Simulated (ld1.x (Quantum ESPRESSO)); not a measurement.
# Gd: generating and testing an RRKJ potential

Task: generate the file, and judge it by its errors in other configurations, its logarithmic derivatives, its ghosts and its cutoff.

The numbers are computed with ld1.x (Quantum ESPRESSO) 7.5 (PBEsol, scalar-relativistic, spin-unpolarised reference atom).

### 1 The atom and the settings

The settings as typed:

| Property | Result |
| --- | --- |
| element | gadolinium (Gd, Z = 64) |
| type | norm-conserving RRKJ (Kleinman–Bylander form) |
| frozen core | [Xe] |
| valence charge | 10 |
| reference configuration | 4f7 5d1 6s2 6p0 |
| partial waves | 6p (bound, empty): rc 3.30 bohr; 5d (bound): rc 2.05 bohr; 4f (bound): rc 0.90 bohr; 6s (bound): rc 2.70 bohr |
| local potential | the s channel |
| core correction | a·sin(br)/r model core, default radius (core density twice the valence density) |

### 2 The generation run

Contents of Gd.in:

```
 &input
   title='Gd', zed=64., rel=1, dft='PBESOL', iswitch=3,
   config='[Xe] 4f7 5d1 6s2 6p0',
   nld=4, rlderiv=3.60, eminld=-3.0, emaxld=5.0, deld=0.02
 /
 &inputp
   pseudotype=2, tm=.false., lloc=0,
   nlcc=.true.,
   file_pseudopw='Gd.UPF', file_wfcaegen='ae.wfc', file_wfcncgen='nc.wfc', file_beta='beta', file_chi='chi'
 /
4
6P  2  1   0.00   0.00  3.30  3.30  0.0
5D  3  2   1.00   0.00  2.05  2.05  0.0
4F  4  3   7.00   0.00  0.90  0.90  0.0
6S  1  0   2.00   0.00  2.70  2.70  0.0
 &test
   configts(1)='4f7 5d1 6s2 6p0'
 /
```

Command:

```console
ld1.x < Gd.in > Gd.out
```

The output, Gd.out (without the banner and most projector matrices):

```text
     Program LD1 v.7.5
     --------------------------- All-electron run ----------------------------

     Gd
     scalar relativistic calculation

     atomic number is 64.00
     dft =PBESOL   lsd =0 sic =0 latt =0  beta=0.20 tr2=1.0E-14
     Exchange-correlation= PBESOL
                           (   1   4  10   8   0   0   0)
     mesh =1263 r(mesh) = 101.10069 a.u. xmin = -7.00 dx = 0.01250
     1 Ry =  13.60569312 eV, c = 137.03599908

     n l     nl                  e(Ry)          e(Ha)          e(eV)
     1 0     1S 1( 2.00)     -3681.1082     -1840.5541    -50084.0283
     2 0     2S 1( 2.00)      -607.8238      -303.9119     -8269.8645
     2 1     2P 1( 6.00)      -540.9448      -270.4724     -7359.9289
     3 0     3S 1( 2.00)      -134.7338       -67.3669     -1833.1461
     3 1     3P 1( 6.00)      -114.0191       -57.0095     -1551.3088
     4 0     4S 1( 2.00)       -27.1206       -13.5603      -368.9943
     4 1     4P 1( 6.00)       -20.2917       -10.1458      -276.0820
     3 2     3D 1(10.00)       -86.6671       -43.3336     -1179.1664
     5 0     5S 1( 2.00)        -3.6577        -1.8288       -49.7655
     5 1     5P 1( 6.00)        -2.0047        -1.0023       -27.2750
     4 2     4D 1(10.00)       -10.8480        -5.4240      -147.5952
     4 3     4F 1( 7.00)        -0.6418        -0.3209        -8.7323
     5 2     5D 1( 1.00)        -0.1878        -0.0939        -2.5545
     6 0     6S 1( 2.00)        -0.3049        -0.1525        -4.1484
     6 1     6P 1( 0.00)        -0.0966        -0.0483        -1.3144

     final scf error:  9.2E-15 reached in  33 iterations

     Etot =  -22534.555288 Ry,  -11267.277644 Ha, -306598.243909 eV

     Ekin =   24197.859601 Ry,   12098.929801 Ha,  329228.651965 eV
     Encl =  -54979.479472 Ry,  -27489.739736 Ha, -748033.925757 eV
     Eh   =    8736.374038 Ry,    4368.187019 Ha,  118864.424166 eV
     Exc  =    -489.309455 Ry,    -244.654727 Ha,   -6657.394283 eV

     normalization and overlap integrals

     s(1S/1S) =  1.000000  <r> =   0.0219  <r2> =    0.0007  r(max) =   0.0140
     s(2S/2S) =  1.000000  <r> =   0.0933  <r2> =    0.0103  r(max) =   0.0794
     s(2P/2P) =  1.000000  <r> =   0.0824  <r2> =    0.0083  r(max) =   0.0642
     s(3S/3S) =  1.000000  <r> =   0.2445  <r2> =    0.0683  r(max) =   0.2239
     s(3P/3P) =  1.000000  <r> =   0.2431  <r2> =    0.0685  r(max) =   0.2212
     s(4S/4S) =  1.000000  <r> =   0.5529  <r2> =    0.3451  r(max) =   0.5174
     s(4P/4P) =  1.000000  <r> =   0.5853  <r2> =    0.3896  r(max) =   0.5372
     s(3D/3D) =  1.000000  <r> =   0.2212  <r2> =    0.0575  r(max) =   0.1811
     s(5S/5S) =  1.000000  <r> =   1.3320  <r2> =    1.9961  r(max) =   1.1956
     s(5P/5P) =  1.000000  <r> =   1.5610  <r2> =    2.7705  r(max) =   1.3547
     s(4D/4D) =  1.000000  <r> =   0.6361  <r2> =    0.4694  r(max) =   0.5577
     s(4F/4F) =  1.000000  <r> =   0.8660  <r2> =    0.9897  r(max) =   0.5647
     s(5D/5D) =  1.000000  <r> =   2.8391  <r2> =    9.9858  r(max) =   1.9711
     s(6S/6S) =  1.000000  <r> =   3.9712  <r2> =   17.9125  r(max) =   3.3741
     s(6P/6P) =  1.000000  <r> =   5.5753  <r2> =   35.9320  r(max) =   4.5545

     ------------------------ End of All-electron run ------------------------

     --------------------- Generating NC pseudopotential ---------------------

      Generating local pot.: lloc=0, matching radius rcloc =   2.7000

      Computing core charge for nlcc:

       r > 2.23 : true rho core
       r < 2.23 : rho core = a sin(br)/r    a=   1.89  b=   1.21

      Integrated core pseudo-charge :   4.47

      Wfc   6P  rcut= 3.291  Estimated cut-off energy=       15.50 Ry
      This function has    0 nodes for 0 < r <    3.291

      Wfc   5D  rcut= 2.046  Estimated cut-off energy=       54.92 Ry
      This function has    0 nodes for 0 < r <    2.046

      Wfc   4F  rcut= 0.897  Estimated cut-off energy=      366.40 Ry
      This function has    0 nodes for 0 < r <    0.897

     ------------------- End of pseudopotential generation -------------------

     [... the all-electron block is printed once more ...]


     Computing logarithmic derivative in   3.61426
     Message from routine compute phi:
     negative determinant

      ld=  -0.179323 f2ae  0.097188 faenor  0.566810
     Computing logarithmic derivative in   3.61426
     Computing the partial wave expansion
       no projector for channel:   0
     R is outside the sphere for l=    1 j= 0.00
     R is outside the sphere for l=    2 j= 0.00
     R is outside the sphere for l=    3 j= 0.00

     ---------------------- Testing the pseudopotential ----------------------

     Gd
     scalar relativistic calculation

     atomic number is 64.00   valence charge is 10.00
     dft =PBESOL   lsd =0 sic =0 latt =0  beta=0.20 tr2=1.0E-14
     mesh =1263 r(mesh) = 101.10069 xmin = -7.00 dx = 0.01250

     n l     nl             e AE (Ry)        e PS (Ry)    De AE-PS (Ry)
     4 3     4F   1( 7.00)       -0.64181       -0.64181        0.00000
     3 2     5D   1( 1.00)       -0.18776       -0.18776        0.00000
     1 0     6S   1( 2.00)       -0.30490       -0.30490       -0.00000
     2 1     6P   1( 0.00)       -0.09660       -0.09660       -0.00000

     eps = 5.2E-15  iter =  4

     Etot =  -22534.555288 Ry,  -11267.277644 Ha, -306598.243909 eV
     Etotps =   -73.666697 Ry,     -36.833348 Ha,   -1002.286468 eV

     Ekin =     235.566650 Ry,     117.783325 Ha,    3205.047546 eV
     Encl =    -123.957086 Ry,     -61.978543 Ha,   -1686.522077 eV
     Ehrt =      68.163826 Ry,      34.081913 Ha,     927.416105 eV
     Ecxc =     -17.239482 Ry,      -8.619741 Ha,    -234.555099 eV
     (Ecc =      -3.201076 Ry,      -1.600538 Ha,     -43.552854 eV)
     Epseu=    -236.200605 Ry,    -118.100302 Ha,   -3213.672943 eV

     ---------------------- End of pseudopotential test ----------------------
```

Wall time 2.6 s (1 thread of Neoverse-N1, shared host). This counts the later configuration tests of the new file too.

All-electron and pseudo partial waves u(r) = r·R(r), from the program's wave files:

| r (bohr) | 4f AE | 4f PS | 6s AE | 6s PS |
| --- | --- | --- | --- | --- |
| 0.165 | 0.2626 | 0.0628 | -0.1070 | 0.0223 |
| 0.330 | 0.8128 | 0.5748 | 0.0901 | 0.0442 |
| 0.495 | 1.0645 | 1.1575 | 0.1426 | 0.0652 |
| 0.660 | 1.0598 | 1.1441 | -0.0259 | 0.0850 |
| 0.825 | 0.9487 | 0.9513 | -0.1878 | 0.1034 |
| 0.990 | 0.8122 | 0.8122 | -0.2603 | 0.1210 |
| 1.155 | 0.6821 | 0.6821 | -0.2477 | 0.1385 |
| 1.320 | 0.5680 | 0.5680 | -0.1780 | 0.1575 |
| 1.485 | 0.4713 | 0.4713 | -0.0781 | 0.1799 |
| 1.650 | 0.3906 | 0.3906 | 0.0320 | 0.2080 |
| 1.815 | 0.3241 | 0.3241 | 0.1396 | 0.2438 |
| 1.980 | 0.2693 | 0.2693 | 0.2374 | 0.2885 |
| 2.145 | 0.2243 | 0.2243 | 0.3221 | 0.3409 |
| 2.310 | 0.1873 | 0.1873 | 0.3926 | 0.3968 |
| 2.475 | 0.1569 | 0.1569 | 0.4492 | 0.4496 |
| 2.640 | 0.1319 | 0.1319 | 0.4931 | 0.4931 |
| 2.805 | 0.1112 | 0.1112 | 0.5256 | 0.5256 |
| 2.970 | 0.0941 | 0.0941 | 0.5482 | 0.5482 |
| 3.135 | 0.0799 | 0.0799 | 0.5621 | 0.5621 |
| 3.300 | 0.0680 | 0.0680 | 0.5685 | 0.5685 |
| 3.465 | 0.0580 | 0.0580 | 0.5686 | 0.5686 |
| 3.630 | 0.0496 | 0.0496 | 0.5634 | 0.5634 |
| 3.795 | 0.0425 | 0.0425 | 0.5537 | 0.5537 |
| 3.960 | 0.0364 | 0.0364 | 0.5404 | 0.5404 |
| 4.125 | 0.0313 | 0.0313 | 0.5243 | 0.5243 |
| 4.290 | 0.0269 | 0.0269 | 0.5058 | 0.5058 |

(Continued in part 2 of 2.)
